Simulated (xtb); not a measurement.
# C3H8O2Se (SMILES CC[Se](C)(=O)=O): GFN0-xTB

What is the electronic atomisation energy of C3H8O2Se at GFN0-xTB? 

The calculation is run with xtb 6.7.1.

14 further runs of the same task are left out: 14 set aside as unsound or not needed.

## 1. The structure to begin with

The species is C3H8O2Se (14 atoms), meant as a singlet with charge 0. As SMILES, `CC[Se](C)(=O)=O`. The shape comes from GFN2-xTB, which is rough for such elements, and wasn't checked as a minimum. This is one conformer, not always the lowest.

Bond lengths: C1–C2 1.512 Å, C2–Se3 1.951 Å, Se3–C4 1.941 Å, Se3–O5 1.578 Å, Se3–O6 1.578 Å, C1–H7 1.089 Å, C1–H8 1.088 Å, C1–H9 1.088 Å, C2–H10 1.095 Å, C2–H11 1.089 Å, C4–H12 1.085 Å, C4–H13 1.090 Å, C4–H14 1.085 Å. Some angles: C1–C2–Se3 110.4°, C2–Se3–C4 106.1°, C2–Se3–O5 110.0°, C2–Se3–O6 109.2°, C4–Se3–O5 109.0°, C4–Se3–O6 108.7°, O5–Se3–O6 113.7°, C1–C2–H10 112.1°, C1–C2–H11 113.8°, Se3–C2–H10 103.1°.

## 2. Energy and forces at GFN0-xTB

Input file start.xyz:

```xyz
14

C     -1.33856     0.11238    -1.17366
C     -0.12396     0.94676    -0.83474
Se     0.50257     0.53655     0.96723
C      1.04644    -1.32611     0.93616
O      1.75469     1.43035     1.31978
O     -0.69525     0.69593     1.98198
H     -2.05182     0.16217    -0.35244
H     -1.81862     0.48962    -2.07416
H     -1.06853    -0.92873    -1.34002
H     -0.36086     2.01400    -0.77894
H      0.71397     0.80027    -1.51481
H      0.17666    -1.94770     0.75370
H      1.45073    -1.52122     1.92932
H      1.81254    -1.46427     0.18060
```

Launch:

```sh
$ xtb --gfn 0 --json --grad -- start.xyz | tee start.out
```

What it wrote:

```text
* xtb version 6.7.1
[...]
          :  # basis functions                  46          :
[...]
          :  # electrons                        38          :
[...]
 Zeroth order Hamiltonian       ...        0 min,  0.000 sec ( 10.988%)
[...]
         ::                     SUMMARY                     ::
         :::::::::::::::::::::::::::::::::::::::::::::::::::::
         :: total energy             -20.547832232663 Eh    ::
         :: gradient norm              0.028838159684 Eh/a0 ::
         :: HOMO-LUMO gap              6.705713995294 eV    ::
         ::.................................................::
         :: H0 energy                -20.676529135900 Eh    ::
         :: repulsion energy           0.207662723398 Eh    ::
         :: electrostat energy        -0.074584369050 Eh    ::
         :: -> Gsolv                   0.000000000000 Eh    ::
         ::    -> Gsasa                0.000000000000 Eh    ::
         ::    -> Gshift               0.000000000000 Eh    ::
         :: dispersion energy         -0.004381451111 Eh    ::
         :: short-range corr.         -0.000000000000 Eh    ::
         :: add. restraining           0.000000000000 Eh    ::
         :: total charge               0.000000000000 e     ::
         :::::::::::::::::::::::::::::::::::::::::::::::::::::
[...]
        19        2.0000           -0.4203707             -11.4389 (HOMO)
        20                         -0.1739402              -4.7332 (LUMO)
[...]
          | TOTAL ENERGY              -20.547832232663 Eh   |
          | GRADIENT NORM               0.028838159684 Eh/α |
          | HOMO-LUMO GAP               6.705713995294 eV   |
           -------------------------------------------------
[...]
```

Standard error:

```text
normal termination of xtb
```

Wall time 0.047 s (1 thread of Intel Xeon Platinum 8488C (Sapphire Rapids), shared host).

## 3. The C atom: a single-point energy at GFN0-xTB

Input file .CHRG:

```
0
```

Input file .UHF:

```
2
```

Input file struc.xyz:

```xyz
1

C      0.00000     0.00000     0.00000
```

Run the same way, it converges to -1.87986 Eh (log not shown).

## 4. The H atom: a single-point energy at GFN0-xTB

Input file struc.xyz:

```xyz
1
start
H      0.000000     0.000000     0.000000
```

Run the same way, it converges to -0.43814 Eh (log not shown).

## 5. The O atom: a single-point energy at GFN0-xTB

.CHRG is that of step 3.

.UHF is that of step 3.

Input file input.xyz:

```xyz
1

O      0.00000     0.00000     0.00000
```

Run the same way, it converges to -3.06034 Eh (log not shown).

## 6. The Se atom: a single-point energy at GFN0-xTB

Input file coord:

```
$coord angs
     0.0000000     0.0000000     0.0000000  Se
$end
```

Run the same way, it converges to -3.19044 Eh (log not shown).

## 7. Outcome

At GFN0-xTB:

```
                                quantity          value
                  molecule: total energy   -20.54783 Eh
                 molecule: dipole moment         7.02 D
                   molecule: HOMO energy      -11.44 eV
                   molecule: LUMO energy       -4.73 eV
                 molecule: HOMO–LUMO gap        6.71 eV
             molecule: dispersion energy  -11.50 kJ/mol
      molecule: largest force on an atom     0.914 eV/Å
molecule: mean polarisability (D4 model)     76.4 bohr³
                    C atom: total energy    -1.87986 Eh
                   C atom: dipole moment         0.00 D
     C atom: HOMO energy (partly filled)       -9.80 eV
                     C atom: LUMO energy       -9.80 eV
  C atom: mean polarisability (D4 model)     12.3 bohr³
                    H atom: total energy    -0.43814 Eh
                   H atom: dipole moment         0.00 D
     H atom: HOMO energy (partly filled)      -11.92 eV
  H atom: mean polarisability (D4 model)      5.0 bohr³
                    O atom: total energy    -3.06034 Eh
                   O atom: dipole moment         0.00 D
     O atom: HOMO energy (partly filled)      -11.84 eV
  O atom: mean polarisability (D4 model)      5.2 bohr³
                   Se atom: total energy    -3.19044 Eh
                  Se atom: dipole moment         0.00 D
    Se atom: HOMO energy (partly filled)      -11.35 eV
                    Se atom: LUMO energy       -0.09 eV
 Se atom: mean polarisability (D4 model)     25.7 bohr³
           electronic atomisation energy      56.927 eV
```

In words: The method runs without spin polarisation, so open shells lack the exchange term that lowers high spin: such energies come out too high. The largest force (molecule) is 0.91 eV/Å: the shape isn't a stationary point for this species at this level. Taking the molecule apart into free atoms costs 56.93 eV (5493 kJ/mol), before zero-point energy and without spin-orbit coupling. Tight-binding and semi-empirical models aren't fitted to free atoms, so this value can be far from the true one.
